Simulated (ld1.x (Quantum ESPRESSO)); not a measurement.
**A TM potential for Zn, from input to tests**

Task: generate the file, and judge it by its errors in other configurations, its logarithmic derivatives, its ghosts and its cutoff.

Method: ld1.x (Quantum ESPRESSO) 7.5, PBE, scalar-relativistic.

## 1. Settings

Typed settings, in words:

```
element                 : zinc (Zn, Z = 30)
type                    : norm-conserving Troullier–Martins (Kleinman–Bylander form)
frozen core             : [Ar]
valence charge          : 12
reference configuration : 3d10 4s2 4p0
partial waves           : 4s (bound): rc 1.90 bohr; 4p (bound, empty): rc 2.30 bohr; 3d (bound): rc 0.85 bohr
local potential         : the d channel
core correction         : not asked for
```

## 2. Generating the potential

Zn.in

```
 &input
   title='Zn', zed=30., rel=1, dft='PBE', iswitch=3,
   config='[Ar] 3d10 4s2 4p0',
   nld=3, rlderiv=2.50, eminld=-3.0, emaxld=5.0, deld=0.02
 /
 &inputp
   pseudotype=2, tm=.true., lloc=2,
   nlcc=.false.,
   file_pseudopw='Zn.UPF', file_wfcaegen='ae.wfc', file_wfcncgen='nc.wfc', file_beta='beta', file_chi='chi'
 /
3
4S  1  0   2.00   0.00  1.90  1.90  0.0
4P  2  1   0.00   0.00  2.30  2.30  0.0
3D  3  2  10.00   0.00  0.85  0.85  0.0
 &test
   configts(1)='3d10 4s2 4p0'
 /
```

Started as:

```
ld1.x < Zn.in > Zn.out
```

The output, Zn.out (without the banner and most projector matrices):

```text
     Program LD1 v.7.5
     --------------------------- All-electron run ----------------------------

     Zn
     scalar relativistic calculation

     atomic number is 30.00
     dft =PBE   lsd =0 sic =0 latt =0  beta=0.20 tr2=1.0E-14
     Exchange-correlation= PBE
                           (   1   4   3   4   0   0   0)
     mesh =1201 r(mesh) =  99.36527 a.u. xmin = -7.00 dx = 0.01250
     1 Ry =  13.60569312 eV, c = 137.03599908

     n l     nl                  e(Ry)          e(Ha)          e(eV)
     1 0     1S 1( 2.00)      -700.1289      -350.0645     -9525.7391
     2 0     2S 1( 2.00)       -85.1358       -42.5679     -1158.3320
     2 1     2P 1( 6.00)       -73.7947       -36.8974     -1004.0284
     3 0     3S 1( 2.00)        -9.4984        -4.7492      -129.2320
     3 1     3P 1( 6.00)        -6.1299        -3.0650       -83.4022
     3 2     3D 1(10.00)        -0.7453        -0.3726       -10.1401
     4 0     4S 1( 2.00)        -0.4394        -0.2197        -5.9784
     4 1     4P 1( 0.00)        -0.0820        -0.0410        -1.1157

     final scf error:  2.0E-15 reached in  27 iterations

     Etot =   -3592.040867 Ry,   -1796.020433 Ha,  -48872.205716 eV

     Ekin =    3649.231452 Ry,    1824.615726 Ha,   49650.323265 eV
     Encl =   -8655.752198 Ry,   -4327.876099 Ha, -117767.508157 eV
     Eh   =    1557.506062 Ry,     778.753031 Ha,   21190.949512 eV
     Exc  =    -143.026182 Ry,     -71.513091 Ha,   -1945.970336 eV

     normalization and overlap integrals

     s(1S/1S) =  1.000000  <r> =   0.0503  <r2> =    0.0034  r(max) =   0.0329
     s(2S/2S) =  1.000000  <r> =   0.2262  <r2> =    0.0604  r(max) =   0.1894
     s(2P/2P) =  1.000000  <r> =   0.1983  <r2> =    0.0482  r(max) =   0.1513
     s(3S/3S) =  1.000000  <r> =   0.6810  <r2> =    0.5360  r(max) =   0.5908
     s(3P/3P) =  1.000000  <r> =   0.7133  <r2> =    0.6015  r(max) =   0.5908
     s(3D/3D) =  1.000000  <r> =   0.9115  <r2> =    1.1324  r(max) =   0.5691
     s(4S/4S) =  1.000000  <r> =   2.6547  <r2> =    8.2934  r(max) =   2.0882
     s(4P/4P) =  1.000000  <r> =   4.3426  <r2> =   23.2889  r(max) =   3.0765

     ------------------------ End of All-electron run ------------------------

     --------------------- Generating NC pseudopotential ---------------------

      Generating local pot.: lloc=2, matching radius rcloc =   0.8500

      Wfc   4S  rcut= 1.913  Using Troullier-Martins method

      Wfc   4P  rcut= 2.279  Using Troullier-Martins method

     ------------------- End of pseudopotential generation -------------------

     [... the all-electron block is printed once more ...]


     Computing logarithmic derivative in   2.50321
     Computing logarithmic derivative in   2.50321
     Computing the partial wave expansion
     R is outside the sphere for l=    0 j= 0.00
     R is outside the sphere for l=    1 j= 0.00
       no projector for channel:   2

     ---------------------- Testing the pseudopotential ----------------------

     Zn
     scalar relativistic calculation

     atomic number is 30.00   valence charge is 12.00
     dft =PBE   lsd =0 sic =0 latt =0  beta=0.20 tr2=1.0E-14
     mesh =1201 r(mesh) =  99.36527 xmin = -7.00 dx = 0.01250

     n l     nl             e AE (Ry)        e PS (Ry)    De AE-PS (Ry)
     3 2     3D   1(10.00)       -0.74529       -0.74528       -0.00000
     1 0     4S   1( 2.00)       -0.43941       -0.43941        0.00000
     2 1     4P   1( 0.00)       -0.08200       -0.08200       -0.00000

     eps = 3.5E-15  iter = 33

     Etot =   -3592.040867 Ry,   -1796.020433 Ha,  -48872.205716 eV
     Etotps =  -124.689839 Ry,     -62.344920 Ha,   -1696.491691 eV

     Ekin =     200.463144 Ry,     100.231572 Ha,    2727.440026 eV
     Encl =    -429.699431 Ry,    -214.849715 Ha,   -5846.358589 eV
     Ehrt =     121.815575 Ry,      60.907787 Ha,    1657.385330 eV
     Ecxc =     -18.311826 Ry,      -9.155913 Ha,    -249.145085 eV
     Epseu=       1.042698 Ry,       0.521349 Ha,      14.186627 eV

     ---------------------- End of pseudopotential test ----------------------
```

Wall time 1.4 s (1 thread of Neoverse-V2, shared host). This counts the later configuration tests of the new file too.

Partial waves on a coarse radial grid (AE all-electron, PS pseudo):

```tsv
r (bohr)	4p AE	4p PS	4s AE	4s PS
0.115	0.0927	0.0017	0.1372	0.0166
0.230	0.0147	0.0067	0.0800	0.0344
0.345	-0.0956	0.0152	-0.1453	0.0545
0.460	-0.1517	0.0270	-0.2669	0.0784
0.575	-0.1519	0.0424	-0.2604	0.1074
0.690	-0.1160	0.0612	-0.1722	0.1430
0.805	-0.0618	0.0835	-0.0476	0.1864
0.920	-0.0008	0.1091	0.0849	0.2381
1.035	0.0606	0.1379	0.2096	0.2974
1.150	0.1188	0.1693	0.3193	0.3621
1.265	0.1724	0.2026	0.4116	0.4283
1.380	0.2208	0.2371	0.4866	0.4911
1.495	0.2638	0.2715	0.5454	0.5458
1.610	0.3018	0.3048	0.5898	0.5896
1.725	0.3350	0.3359	0.6217	0.6216
1.840	0.3639	0.3640	0.6429	0.6429
1.955	0.3887	0.3887	0.6549	0.6549
2.070	0.4099	0.4099	0.6594	0.6594
2.185	0.4277	0.4277	0.6576	0.6576
2.300	0.4426	0.4426	0.6506	0.6506
2.415	0.4546	0.4546	0.6393	0.6393
2.530	0.4642	0.4642	0.6247	0.6247
2.645	0.4716	0.4716	0.6074	0.6074
2.760	0.4769	0.4769	0.5881	0.5881
2.875	0.4804	0.4804	0.5672	0.5672
2.990	0.4823	0.4823	0.5453	0.5453
```

## 3. Transferability test

Zn.test.in

```
 &input
   title='Zn', zed=30., rel=1, dft='PBE', iswitch=2,
   config='[Ar] 3d10 4s2 4p0'
 /
 &test
   file_pseudo='Zn.UPF', nconf=8,
   configts(1)='3d10 4s2 4p0',
   configts(2)='3d10 4s1 4p0',
   configts(3)='3d10 4s0 4p0',
   configts(4)='3d9 4s0 4p0',
   configts(5)='3d9 4s2 4p0',
   configts(6)='3d8 4s0 4p0',
   configts(7)='3d10 4s1.5 4p0',
   configts(8)='3d9 4s2 4p1'
 /
```

Started as:

```
ld1.x < Zn.test.in > Zn.test.out
```

Zn.test.out, the pseudopotential blocks, each with the warnings that came before it:

```text
     ---------------------- Testing the pseudopotential ----------------------

     Zn
     scalar relativistic calculation

     atomic number is 30.00   valence charge is 12.00
     dft =PBE   lsd =0 sic =0 latt =0  beta=0.20 tr2=1.0E-14
     mesh =1201 r(mesh) =  99.36527 xmin = -7.00 dx = 0.01250

     n l     nl             e AE (Ry)        e PS (Ry)    De AE-PS (Ry)
     3 2     3D   1(10.00)       -0.74529       -0.74528       -0.00000
     1 0     4S   1( 2.00)       -0.43941       -0.43941        0.00000
     2 1     4P   1( 0.00)       -0.08200       -0.08200       -0.00000

     eps = 5.1E-15  iter = 34

     Etot =   -3592.040867 Ry,   -1796.020433 Ha,  -48872.205716 eV
     Etotps =  -124.689839 Ry,     -62.344920 Ha,   -1696.491691 eV

     Ekin =     200.463145 Ry,     100.231572 Ha,    2727.440028 eV
     Encl =    -429.699431 Ry,    -214.849715 Ha,   -5846.358591 eV
     Ehrt =     121.815575 Ry,      60.907787 Ha,    1657.385331 eV
     Ecxc =     -18.311826 Ry,      -9.155913 Ha,    -249.145086 eV
     Epseu=       1.042698 Ry,       0.521349 Ha,      14.186627 eV

     ---------------------- End of pseudopotential test ----------------------

     ---------------------- Testing the pseudopotential ----------------------

     Zn
     [...]
     n l     nl             e AE (Ry)        e PS (Ry)    De AE-PS (Ry)
     3 2     3D   1(10.00)       -1.45234       -1.44647       -0.00587  !
     1 0     4S   1( 1.00)       -1.02881       -1.02812       -0.00068
     2 1     4P   1( 0.00)       -0.57164       -0.57138       -0.00026

     eps = 5.8E-15  iter = 44

     Etot =   -3591.314101 Ry,   -1795.657050 Ha,  -48862.317563 eV
     Etotps =  -123.963232 Ry,     -61.981616 Ha,   -1686.605699 eV
     dEtot_ae =       0.726766 Ry
     dEtot_ps =       0.726607 Ry,   Delta E=       0.000159 Ry

     [...]
     ---------------------- End of pseudopotential test ----------------------

     ---------------------- Testing the pseudopotential ----------------------

     Zn
     [...]
     n l     nl             e AE (Ry)        e PS (Ry)    De AE-PS (Ry)
     3 2     3D   1(10.00)       -2.26787       -2.25331       -0.01456  !
     1 0     4S   1( 0.00)       -1.69262       -1.68907       -0.00355
     2 1     4P   1( 0.00)       -1.15083       -1.14896       -0.00187

     eps = 4.8E-15  iter = 14

     Etot =   -3589.958585 Ry,   -1794.979293 Ha,  -48843.874834 eV
     Etotps =  -122.609514 Ry,     -61.304757 Ha,   -1668.187423 eV
     dEtot_ae =       2.082281 Ry
     dEtot_ps =       2.080325 Ry,   Delta E=       0.001956 Ry

     [...]
     ---------------------- End of pseudopotential test ----------------------

     Warning: n=1, l=0 expected 0 nodes, found 1
     Warning: n=2, l=1 expected 0 nodes, found 1
     ---------------------- Testing the pseudopotential ----------------------

     Zn
     [...]
     n l     nl             e AE (Ry)        e PS (Ry)    De AE-PS (Ry)
     3 2     3D   1( 9.00)       -3.72772       -3.72869        0.00097
     1 0     4S   1( 0.00)       -2.61361       -3.11752        0.50391  !
     2 1     4P   1( 0.00)       -1.95828       -1.95828        0.00000

     eps = 5.7E-15  iter = 14

     Etot =   -3586.979404 Ry,   -1793.489702 Ha,  -48803.341013 eV
     Etotps =  -119.638948 Ry,     -59.819474 Ha,   -1627.770817 eV
     dEtot_ae =       5.061462 Ry
     dEtot_ps =       5.050891 Ry,   Delta E=       0.010571 Ry

     [...]
     ---------------------- End of pseudopotential test ----------------------

     BEWARE! Errors in PS-KS equations
     Warning: n=3, l=2 expected 0 nodes, found 1
     ---------------------- Testing the pseudopotential ----------------------

     Zn
     [...]
     n l     nl             e AE (Ry)        e PS (Ry)    De AE-PS (Ry)
     3 2     3D   1( 9.00)       -1.93404       -3.72869        1.79465  !
     1 0     4S   1( 2.00)       -1.16804       -1.16804        0.00000
     2 1     4P   1( 0.00)       -0.65977       -0.65977        0.00000

     eps = 5.7E-15  iter = 29

     Etot =   -3590.725187 Ry,   -1795.362593 Ha,  -48854.304978 eV
     Etotps =  -121.975030 Ry,     -60.987515 Ha,   -1659.554831 eV
     dEtot_ae =       1.315680 Ry
     dEtot_ps =       2.714809 Ry,   Delta E=      -1.399129 Ry

     [...]
     ---------------------- End of pseudopotential test ----------------------

     ---------------------- Testing the pseudopotential ----------------------

     Zn
     [...]
     n l     nl             e AE (Ry)        e PS (Ry)    De AE-PS (Ry)
     3 2     3D   1( 8.00)       -5.39104       -5.43510        0.04405  !
     1 0     4S   1( 0.00)       -3.64200       -3.64200        0.00000
     2 1     4P   1( 0.00)       -2.88474       -2.88474        0.00000

     eps = 9.6E-17  iter = 12

     Etot =   -3582.436132 Ry,   -1791.218066 Ha,  -48741.526649 eV
     Etotps =  -115.075185 Ry,     -57.537592 Ha,   -1565.677647 eV
     dEtot_ae =       9.604734 Ry
     dEtot_ps =       9.614655 Ry,   Delta E=      -0.009921 Ry

     [...]
     ---------------------- End of pseudopotential test ----------------------

     ---------------------- Testing the pseudopotential ----------------------

     Zn
     [...]
     n l     nl             e AE (Ry)        e PS (Ry)    De AE-PS (Ry)
     3 2     3D   1(10.00)       -1.08333       -1.08079       -0.00255
     1 0     4S   1( 1.50)       -0.72323       -0.72305       -0.00018
     2 1     4P   1( 0.00)       -0.31180       -0.31175       -0.00005

     eps = 6.3E-15  iter = 37

     Etot =   -3591.751244 Ry,   -1795.875622 Ha,  -48868.265197 eV
     Etotps =  -124.400223 Ry,     -62.200112 Ha,   -1692.551265 eV
     dEtot_ae =       0.289623 Ry
     dEtot_ps =       0.289616 Ry,   Delta E=       0.000007 Ry

     [...]
     ---------------------- End of pseudopotential test ----------------------

     BEWARE! Errors in PS-KS equations
     ---------------------- Testing the pseudopotential ----------------------

     Zn
     [...]
     n l     nl             e AE (Ry)        e PS (Ry)    De AE-PS (Ry)
     3 2     3D   1( 9.00)       -1.33743       -3.72869        2.39126  !
     1 0     4S   1( 2.00)       -0.63629       -0.63629        0.00000
     2 1     4P   1( 1.00)       -0.19071       -0.18896       -0.00175

     eps = 3.9E-15  iter = 40

     Etot =   -3591.140966 Ry,   -1795.570483 Ha,  -48859.961944 eV
     Etotps =  -121.100486 Ry,     -60.550243 Ha,   -1647.656050 eV
     dEtot_ae =       0.899901 Ry
     dEtot_ps =       3.589353 Ry,   Delta E=      -2.689453 Ry

     [...]
     ---------------------- End of pseudopotential test ----------------------
```

2 tests gave no usable energy difference (3d9 4s2 4p0; 3d9 4s2 4p1).

The tests as a table, with energies relative to 3d10 4s2 4p0. A star marks tests that logged a warning.

| valence configuration | charge | ΔE all-electron (eV) | error AE − PS (meV) |
| --- | --- | --- | --- |
| 3d10 4s1 4p0 | +1 | 9.888 | +2.2 |
| 3d10 4s0 4p0 | +2 | 28.331 | +27 |
| 3d9 4s0 4p0 * | +3 | 68.865 | +144 |
| 3d8 4s0 4p0 | +4 | 130.679 | -135 |
| 3d10 4s1.5 4p0 | +0.5 | 3.941 | +0.1 |

## 4. Logarithmic derivatives

Taken from the files of the generation run. The phase is arctan(r·u′/u) with u = r·R, unwrapped, with energies in Ry. A pole is an energy at which the radial function vanishes at the test radius. The pseudo phase is shifted by a multiple of π to meet the all-electron one at the reference energy. Levels narrower than the energy grid can be missing from the poles. The last column is the largest difference on the grid between −1 and +1 Ry.

| channel | radius (bohr) | reference (Ry) | poles AE | poles PS | window around the reference with phases within 0.05 rad (Ry) | largest difference near zero (rad) |
| --- | --- | --- | --- | --- | --- | --- |
| s | 2.50 | -0.44 | 1.18 | 1.04, 2.74 | below 1.5 | 0.016 |
| p | 2.50 | -0.08 | 2.31 | 2.15 | below 3.2 | 0.009 |
| d | 2.50 | -0.75 | -0.67, 4.34 | -0.67, 4.38 | the whole range | 0.002 |

Phases (rad) along the scan:

```tsv
E (Ry)	s AE	s PS	p AE	p PS
-3.00	1.293	1.292	1.322	1.321
-2.52	1.253	1.252	1.296	1.294
-2.04	1.190	1.189	1.259	1.258
-1.56	1.077	1.075	1.205	1.203
-1.08	0.811	0.808	1.115	1.114
-0.60	-0.045	-0.046	0.938	0.936
-0.12	-1.049	-1.051	0.476	0.476
0.36	-1.375	-1.383	-0.554	-0.558
0.84	-1.511	-1.527	-1.162	-1.171
1.32	-1.591	-1.628	-1.386	-1.397
1.80	-1.650	-1.773	-1.497	-1.512
2.28	-1.704	-4.261	-1.568	-1.589
2.76	-1.763	-4.718	-1.622	-1.654
3.24	-1.839	-4.806	-1.670	-1.723
3.72	-1.958	-4.872	-1.722	-1.821
4.20	-2.193	-4.947	-1.784	-2.015
4.68	-2.793	-5.056	-1.875	-2.688
```

## 5. Cutoff and ghost test in a Bessel basis

This step uses the generator's waves and projectors in a separate script. Basis: spherical Bessel functions vanishing at 20 bohr, q² up to the cutoff; potential fixed at the reference.

All-electron valence levels (Ry): 4s -0.4394, 4p -0.0820, 3d -0.7453. The lowest levels of each channel (Ry) by cutoff; the last column sums, over occupied levels, occupation times the distance from the level at 400 Ry. A positive value at high cutoff is not a bound level.

```tsv
cutoff (Ry)	s #1	s #2	p #1	p #2	d #1	f #1	Σ f·Δε (mRy)
8	-1.3901	-0.4230	-0.0812	0.0510	0.0655	0.1145	8139.2
18	-14.1751	-0.4363	-0.0820	0.0509	0.0653	0.1145	8110.7
35	-28.7906	-0.4393	-3.3111	-0.0820	0.0651	0.1145	8102.4
55	-37.3584	-0.4394	-8.9473	-0.0820	0.0647	0.1145	8098.2
90	-42.5527	-0.4394	-15.1993	-0.0820	0.0580	0.1145	8031.3
140	-44.2268	-0.4394	-18.3836	-0.0820	-0.4183	0.1145	3267.8
230	-44.4174	-0.4394	-19.1299	-0.0820	-0.7337	0.1145	114.0
300	-44.4203	-0.4394	-19.1380	-0.0820	-0.7450	0.1145	1.5
400	-44.4248	-0.4394	-19.1399	-0.0820	-0.7451	0.1145	0.0
```

The sum stays within 10 mRy from 300 Ry and within 1 mRy only somewhere over 300 Ry. The sum leaves out empty levels, which can need more. Ghost test: ghost states, bound below the all-electron valence or empty levels of the same l: s at -604.4 eV, p at -260.4 eV.

## 6. Summary of results

| quantity | value |
| --- | --- |
| cutoffs for 10 and 1 mRy, occupied levels | 300 Ry and over 300 Ry |
| bound ghosts | s at -604.43 eV, p at -260.41 eV |
| largest test error (AE − PS) | +144 meV, for 3d9 4s0 4p0 (one of 3 tests with a warning) (2 tests unsolved) |
| largest phase difference near zero energy, channels read | 0.016 rad |

**Reading.** It has a bound ghost (s, p), a state that the atom doesn't have, and that rules the file out. By total energies transferability is fair for so large an energy: the largest error is 144 meV on 68.9 eV, for 3d9 4s0 4p0. That test lies far up in energy; among those under 40 eV, nearer to bonding, the largest error is 27 meV. Of the tests 2 gave no usable energy difference, which is a warning in itself. It counts as very hard, with 300 Ry needed at the looser tolerance. The tighter tolerance needs over 300 Ry, and converged work needs a cutoff nearer that. The slowest occupied level is 3d: taken alone it needs 300 Ry to come within 1 mRy, against 30 Ry for 4s. Near zero energy the phases of the channels with partial waves agree within 0.016 rad. These are tests on the free atom; a crystal test is still owed.
